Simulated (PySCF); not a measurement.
# CH₆Cl₂Ge₂: core binding energies at several levels of theory, part 2 of 2

PySCF 2.14.0. Atoms count from 0. The steps go on from the part before.

**8. X-ray photoelectron lines: SCAN, X2C**

What the job is given:

```
{"job": {"kind": "xps", "basis": "pcX-1"}, "charge": 0, "multiplicity": 1}
Cl     1.767775     3.124795    -0.132183
Ge     2.095990     1.257740     0.926568
C      0.608789     0.109150     0.417260
Ge    -1.151134     0.805624     0.873638
Cl    -1.115103     1.209975     3.008806
H      2.127014     1.581356     2.423619
H      3.439706     0.701626     0.428561
H      0.652915    -0.040932    -0.673749
H      0.733647    -0.874447     0.898651
H     -1.470028     2.128791     0.169869
H     -2.247041    -0.248319     0.646145
```

Level: delta-SCF UKS SCAN, pcX-1 on the ionised atom, pcseg-1 elsewhere, spin-free X2C.

Log:

```text
ground state, core basis on atom 0 (Cl), 156 functions
  cycle   1  E = -5152.78589219  |g| = 5.07e-01
  cycle   2  E = -5152.71630750  |g| = 7.06e-01
  cycle   3  E = -5152.85450224  |g| = 4.40e-02
  cycle   4  E = -5152.85502764  |g| = 1.54e-02
  cycle   5  E = -5152.85508988  |g| = 8.12e-03
  cycle   6  E = -5152.85510738  |g| = 1.95e-03
  cycle   7  E = -5152.85511032  |g| = 6.46e-04
  cycle   8  E = -5152.85511202  |g| = 1.85e-04
  E(ground) = -5153.11342383 Eh
hole in Cl 1s of atom 0
  cycle   1  E = -5047.66505390  |g| = 5.47e+00
  cycle   2  E = -5048.30992989  |g| = 2.06e+00
  cycle   3  E = -5048.75328096  |g| = 6.09e-01
  cycle   4  E = -5048.88888199  |g| = 2.11e-01
  cycle   5  E = -5048.91012492  |g| = 9.62e-02
  cycle   6  E = -5048.91489179  |g| = 2.69e-02
  cycle   7  E = -5048.91518058  |g| = 1.27e-02
  cycle   8  E = -5048.91528668  |g| = 3.58e-03
  cycle   9  E = -5048.91529346  |g| = 8.06e-04
  cycle  10  E = -5048.91529756  |g| = 1.18e-04
  E(ion) = -5049.18302305 Eh   <S^2> = 0.7522   hole on atom = 1.000   binding energy = 2828.090 eV
hole in Cl 2p of atom 0
  cycle   1  E = -5144.80049427  |g| = 1.70e+00
  cycle   2  E = -5144.92117190  |g| = 1.16e+00
  cycle   3  E = -5145.25067621  |g| = 1.68e-01
  cycle   4  E = -5145.26014358  |g| = 1.17e-01
  cycle   5  E = -5145.26817034  |g| = 3.17e-02
  cycle   6  E = -5145.26873008  |g| = 8.53e-03
  cycle   7  E = -5145.26877834  |g| = 3.02e-03
  cycle   8  E = -5145.26877997  |g| = 7.96e-04
  cycle   9  E = -5145.26877997  |g| = 1.71e-04
  E(ion) = -5145.53708409 Eh   <S^2> = 0.7518   hole on atom = 1.001   binding energy = 206.163 eV
  2p3/2 = 205.570 eV   2p1/2 = 207.212 eV
ground state, core basis on atom 2 (C), 144 functions
  cycle   1  E = -5152.67440956  |g| = 3.37e-02
  cycle   2  E = -5152.67397930  |g| = 5.04e-02
  cycle   3  E = -5152.67463873  |g| = 5.07e-03
  cycle   4  E = -5152.67464602  |g| = 3.09e-03
  cycle   5  E = -5152.67464560  |g| = 4.15e-04
  E(ground) = -5152.94866683 Eh
hole in C 1s of atom 2
  cycle   1  E = -5141.39957932  |g| = 1.52e+00
  cycle   2  E = -5140.30013454  |g| = 2.01e+00
  cycle   3  E = -5141.90250003  |g| = 4.16e-01
  cycle   4  E = -5141.96297833  |g| = 2.17e-01
  cycle   5  E = -5141.99223973  |g| = 6.45e-02
  cycle   6  E = -5141.99462673  |g| = 6.26e-03
  cycle   7  E = -5141.99465724  |g| = 2.43e-03
  cycle   8  E = -5141.99466566  |g| = 9.56e-04
  cycle   9  E = -5141.99466442  |g| = 7.00e-04
  cycle  10  E = -5141.99466363  |g| = 2.04e-04
  E(ion) = -5142.26660375 Eh   <S^2> = 0.7702   hole on atom = 1.000   binding energy = 290.674 eV
```

It took 16 s on 1 thread of Arm Neoverse V1, shared host; peak memory 0.44 GiB.

The holes in one table. −ε is the ground-state orbital energy:

| hole | stands for | environment | ΔSCF (eV; 2p as the shell's mean) | −ε (eV) | ⟨S²⟩ |
| --- | --- | --- | --- | --- | --- |
| Cl1s on Cl0 | Cl0, Cl4 | chlorine bonded to Ge | 2828.09 | 2763.4 | 0.752 |
| Cl2p on Cl0 | Cl0, Cl4 | chlorine bonded to Ge | 206.12 | 193.2 | 0.752 |
| C1s on C2 | C2 | sp3 CH2 bonded to 2 Ge | 290.67 | 274.4 | 0.770 |

Each hole run stands for the others of its class of like atoms.

With the spin-orbit splitting: Cl0 2p3/2 205.57, 2p1/2 207.21 eV. The table gives each 2p level as the mean over the whole 2p shell (two parts 2p3/2, one part 2p1/2), which differs a little from the single hole in the log.

**9. X-ray photoelectron lines: SCAN, X2C**

Same as in step 8 but for these lines:

```diff
@@ -1,2 +1,2 @@
-{"job": {"kind": "xps", "basis": "pcX-1"}, "charge": 0, "multiplicity": 1}
+{"job": {"kind": "xps", "basis": "def2-TZVP"}, "charge": 0, "multiplicity": 1}
 Cl     1.767775     3.124795    -0.132183
```

Method: delta-SCF UKS SCAN, def2-TZVP on the ionised atom, pcseg-1 elsewhere, spin-free X2C.

Log:

```text
ground state, core basis on atom 0 (Cl), 153 functions
  cycle   1  E = -5152.63317822  |g| = 5.07e-01
  cycle   2  E = -5152.56217749  |g| = 7.13e-01
  cycle   3  E = -5152.70287912  |g| = 4.81e-02
  cycle   4  E = -5152.70350334  |g| = 1.70e-02
  cycle   5  E = -5152.70357249  |g| = 5.97e-03
  cycle   6  E = -5152.70358439  |g| = 2.30e-03
  cycle   7  E = -5152.70358754  |g| = 6.20e-04
  cycle   8  E = -5152.70359041  |g| = 2.35e-04
  E(ground) = -5152.96097126 Eh
hole in Cl 1s of atom 0
  cycle   1  E = -5047.50405604  |g| = 3.72e+00
  cycle   2  E = -5047.17546391  |g| = 1.93e+00
  cycle   3  E = -5048.08209073  |g| = 8.60e-01
  cycle   4  E = -5048.59648281  |g| = 1.36e-01
  cycle   5  E = -5048.60253598  |g| = 8.92e-02
  cycle   6  E = -5048.60749830  |g| = 3.11e-02
  cycle   7  E = -5048.60805152  |g| = 9.28e-03
  cycle   8  E = -5048.60809916  |g| = 2.79e-03
  cycle   9  E = -5048.60810104  |g| = 7.96e-04
  cycle  10  E = -5048.60810155  |g| = 1.93e-04
  E(ion) = -5048.87805413 Eh   <S^2> = 0.7519   hole on atom = 1.000   binding energy = 2832.240 eV
hole in Cl 2p of atom 0
  cycle   1  E = -5144.63979863  |g| = 1.62e+00
  cycle   2  E = -5144.53277151  |g| = 1.19e+00
  cycle   3  E = -5145.03457136  |g| = 2.97e-01
  cycle   4  E = -5145.08961088  |g| = 1.26e-01
  cycle   5  E = -5145.09868837  |g| = 4.39e-02
  cycle   6  E = -5145.09976310  |g| = 1.16e-02
  cycle   7  E = -5145.09983157  |g| = 3.89e-03
  cycle   8  E = -5145.09984054  |g| = 1.69e-03
  cycle   9  E = -5145.09984237  |g| = 3.50e-04
  E(ion) = -5145.36761606 Eh   <S^2> = 0.7516   hole on atom = 1.001   binding energy = 206.626 eV
  2p3/2 = 206.048 eV   2p1/2 = 207.669 eV
ground state, core basis on atom 2 (C), 151 functions
  cycle   1  E = -5152.69541659  |g| = 2.94e-02
  cycle   2  E = -5152.69542059  |g| = 2.81e-02
  cycle   3  E = -5152.69566843  |g| = 4.74e-03
  cycle   4  E = -5152.69567864  |g| = 1.11e-03
  cycle   5  E = -5152.69567648  |g| = 4.14e-04
  E(ground) = -5152.97011346 Eh
hole in C 1s of atom 2
  cycle   1  E = -5141.41864748  |g| = 1.48e+00
  cycle   2  E = -5140.38120328  |g| = 1.85e+00
  cycle   3  E = -5141.87397764  |g| = 4.74e-01
  cycle   4  E = -5141.97041403  |g| = 2.05e-01
  cycle   5  E = -5141.99583987  |g| = 6.93e-02
  cycle   6  E = -5141.99864657  |g| = 6.61e-03
  cycle   7  E = -5141.99867306  |g| = 2.48e-03
  cycle   8  E = -5141.99868092  |g| = 9.45e-04
  cycle   9  E = -5141.99868058  |g| = 6.53e-04
  cycle  10  E = -5141.99868408  |g| = 2.37e-04
  E(ion) = -5142.27089592 Eh   <S^2> = 0.7688   hole on atom = 1.000   binding energy = 291.141 eV
```

Run time: 17 s. Hardware: 1 thread of Arm Neoverse V1, shared host; peak memory 0.45 GiB.

Binding energies by hole, beside the orbital energy of the ground state; the difference holds orbital relaxation and, for a density functional, its self-interaction error:

| hole | stands for | environment | ΔSCF (eV; 2p as the shell's mean) | −ε (eV) | ⟨S²⟩ |
| --- | --- | --- | --- | --- | --- |
| Cl1s on Cl0 | Cl0, Cl4 | chlorine bonded to Ge | 2832.24 | 2764.1 | 0.752 |
| Cl2p on Cl0 | Cl0, Cl4 | chlorine bonded to Ge | 206.59 | 193.4 | 0.752 |
| C1s on C2 | C2 | sp3 CH2 bonded to 2 Ge | 291.14 | 274.5 | 0.769 |

Each hole run stands for the others of its class of like atoms.

With the spin-orbit splitting: Cl0 2p3/2 206.05, 2p1/2 207.67 eV. The table gives each 2p level as the mean over the whole 2p shell (two parts 2p3/2, one part 2p1/2), which differs a little from the single hole in the log.

**10. Core-electron binding energies: SCAN, non-relativistic**

Same as in step 9 but for these lines:

```diff
@@ -1,2 +1,2 @@
-{"job": {"kind": "xps", "basis": "def2-TZVP"}, "charge": 0, "multiplicity": 1}
+{"job": {"kind": "xps", "x2c": false}, "charge": 0, "multiplicity": 1}
 Cl     1.767775     3.124795    -0.132183
```

Method: delta-SCF UKS SCAN, pcX-2 on the ionised atom, pcseg-1 elsewhere, non-relativistic.

Log:

```text
ground state, core basis on atom 0 (Cl), 176 functions
  cycle   1  E = -5115.65641704  |g| = 7.08e-01
  cycle   2  E = -5115.58381517  |g| = 7.36e-01
  cycle   3  E = -5115.72836375  |g| = 1.67e-01
  cycle   4  E = -5115.73513575  |g| = 3.56e-02
  cycle   5  E = -5115.73542204  |g| = 1.51e-02
  cycle   6  E = -5115.73549048  |g| = 3.32e-03
  cycle   7  E = -5115.73548941  |g| = 1.19e-03
  cycle   8  E = -5115.73548803  |g| = 5.32e-04
  cycle   9  E = -5115.73548707  |g| = 6.16e-05
  E(ground) = -5115.98871521 Eh
hole in Cl 1s of atom 0
  cycle   1  E = -5010.92651825  |g| = 5.42e+00
  cycle   2  E = -5011.37794236  |g| = 2.14e+00
  cycle   3  E = -5011.90886853  |g| = 7.09e-01
  cycle   4  E = -5012.13090240  |g| = 2.31e-01
  cycle   5  E = -5012.15640508  |g| = 1.05e-01
  cycle   6  E = -5012.16228844  |g| = 2.96e-02
  cycle   7  E = -5012.16258240  |g| = 1.63e-02
  cycle   8  E = -5012.16275210  |g| = 4.41e-03
  cycle   9  E = -5012.16276864  |g| = 1.08e-03
  cycle  10  E = -5012.16276951  |g| = 2.32e-04
  E(ion) = -5012.42689582 Eh   <S^2> = 0.7522   hole on atom = 1.000   binding energy = 2818.061 eV
hole in Cl 2p of atom 0
  cycle   1  E = -5107.68348456  |g| = 1.70e+00
  cycle   2  E = -5107.73971517  |g| = 1.21e+00
  cycle   3  E = -5108.12520280  |g| = 2.02e-01
  cycle   4  E = -5108.14096870  |g| = 1.28e-01
  cycle   5  E = -5108.15021354  |g| = 3.98e-02
  cycle   6  E = -5108.15101604  |g| = 1.28e-02
  cycle   7  E = -5108.15111348  |g| = 5.04e-03
  cycle   8  E = -5108.15112800  |g| = 1.04e-03
  cycle   9  E = -5108.15113039  |g| = 2.34e-04
  E(ion) = -5108.41518990 Eh   <S^2> = 0.7518   hole on atom = 1.001   binding energy = 206.086 eV
  2p3/2 = 205.504 eV   2p1/2 = 207.129 eV
ground state, core basis on atom 2 (C), 165 functions
  cycle   1  E = -5115.71359182  |g| = 4.41e-02
  cycle   2  E = -5115.71356293  |g| = 2.61e-02
  cycle   3  E = -5115.71370763  |g| = 1.36e-02
  cycle   4  E = -5115.71377024  |g| = 2.82e-03
  cycle   5  E = -5115.71377466  |g| = 4.18e-04
  E(ground) = -5115.98472321 Eh
hole in C 1s of atom 2
  cycle   1  E = -5104.44177264  |g| = 1.51e+00
  cycle   2  E = -5103.36606210  |g| = 2.02e+00
  cycle   3  E = -5104.95415513  |g| = 4.00e-01
  cycle   4  E = -5105.00753773  |g| = 2.18e-01
  cycle   5  E = -5105.03674237  |g| = 6.24e-02
  cycle   6  E = -5105.03880230  |g| = 7.32e-03
  cycle   7  E = -5105.03883963  |g| = 3.11e-03
  cycle   8  E = -5105.03884233  |g| = 9.58e-04
  cycle   9  E = -5105.03884602  |g| = 6.90e-04
  cycle  10  E = -5105.03884788  |g| = 2.42e-04
  E(ion) = -5105.30789220 Eh   <S^2> = 0.7702   hole on atom = 1.000   binding energy = 290.531 eV
```

It took 18 s on 1 thread of Arm Neoverse V1, shared host; peak memory 0.51 GiB.

Binding energies by hole, beside the orbital energy of the ground state; the difference holds orbital relaxation and, for a density functional, its self-interaction error:

| hole | stands for | environment | ΔSCF (eV; 2p as the shell's mean) | −ε (eV) | ⟨S²⟩ |
| --- | --- | --- | --- | --- | --- |
| Cl1s on Cl0 | Cl0, Cl4 | chlorine bonded to Ge | 2818.06 | 2753.4 | 0.752 |
| Cl2p on Cl0 | Cl0, Cl4 | chlorine bonded to Ge | 206.05 | 193.1 | 0.752 |
| C1s on C2 | C2 | sp3 CH2 bonded to 2 Ge | 290.53 | 274.4 | 0.770 |

Each hole run stands for the others of its class of like atoms.

With the spin-orbit splitting: Cl0 2p3/2 205.50, 2p1/2 207.13 eV. The table gives each 2p level as the mean over the whole 2p shell (two parts 2p3/2, one part 2p1/2), which differs a little from the single hole in the log.

**11. Summary of results**

This closing draws on all 2 parts.

| quantity | value |
| --- | --- |
| point group | C1 |
| rotational constants (main isotopes) | 1.98, 0.65, 0.63 GHz |
| Cl1s binding energies, SCAN/pcX-2 | Cl0 2828.08 eV |
| Cl2p binding energies, SCAN/pcX-2 | Cl0 206.03 eV |
| C1s binding energies, SCAN/pcX-2 | C2 290.66 eV |
| Cl1s binding energies, B3LYP/pcX-2 | Cl0 2825.64 eV |
| Cl2p binding energies, B3LYP/pcX-2 | Cl0 205.61 eV |
| C1s binding energies, B3LYP/pcX-2 | C2 290.65 eV |
| Cl1s binding energies, PBE0/pcX-2 | Cl0 2825.03 eV |
| Cl2p binding energies, PBE0/pcX-2 | Cl0 205.43 eV |
| C1s binding energies, PBE0/pcX-2 | C2 290.19 eV |
| Cl1s binding energies, PBE/pcX-2 | Cl0 2823.56 eV |
| Cl2p binding energies, PBE/pcX-2 | Cl0 204.98 eV |
| C1s binding energies, PBE/pcX-2 | C2 289.78 eV |
| Cl1s binding energies, HF/pcX-2 | Cl0 2829.06 eV |
| Cl2p binding energies, HF/pcX-2 | Cl0 205.51 eV |
| C1s binding energies, HF/pcX-2 | C2 290.43 eV |
| Cl1s binding energies, SCAN/pcX-1 | Cl0 2828.09 eV |
| Cl2p binding energies, SCAN/pcX-1 | Cl0 206.12 eV |
| C1s binding energies, SCAN/pcX-1 | C2 290.67 eV |
| Cl1s binding energies, SCAN/def2-TZVP | Cl0 2832.24 eV |
| Cl2p binding energies, SCAN/def2-TZVP | Cl0 206.59 eV |
| C1s binding energies, SCAN/def2-TZVP | C2 291.14 eV |
| Cl1s binding energies, SCAN/pcX-2, non-relativistic | Cl0 2818.06 eV |
| Cl2p binding energies, SCAN/pcX-2, non-relativistic | Cl0 206.05 eV |
| C1s binding energies, SCAN/pcX-2, non-relativistic | C2 290.53 eV |

Relaxing lowered the energy by 0.254 eV in 9 steps; the close pair that moved most is Cl0–Ge1, from 2.066 to 2.171 Å.
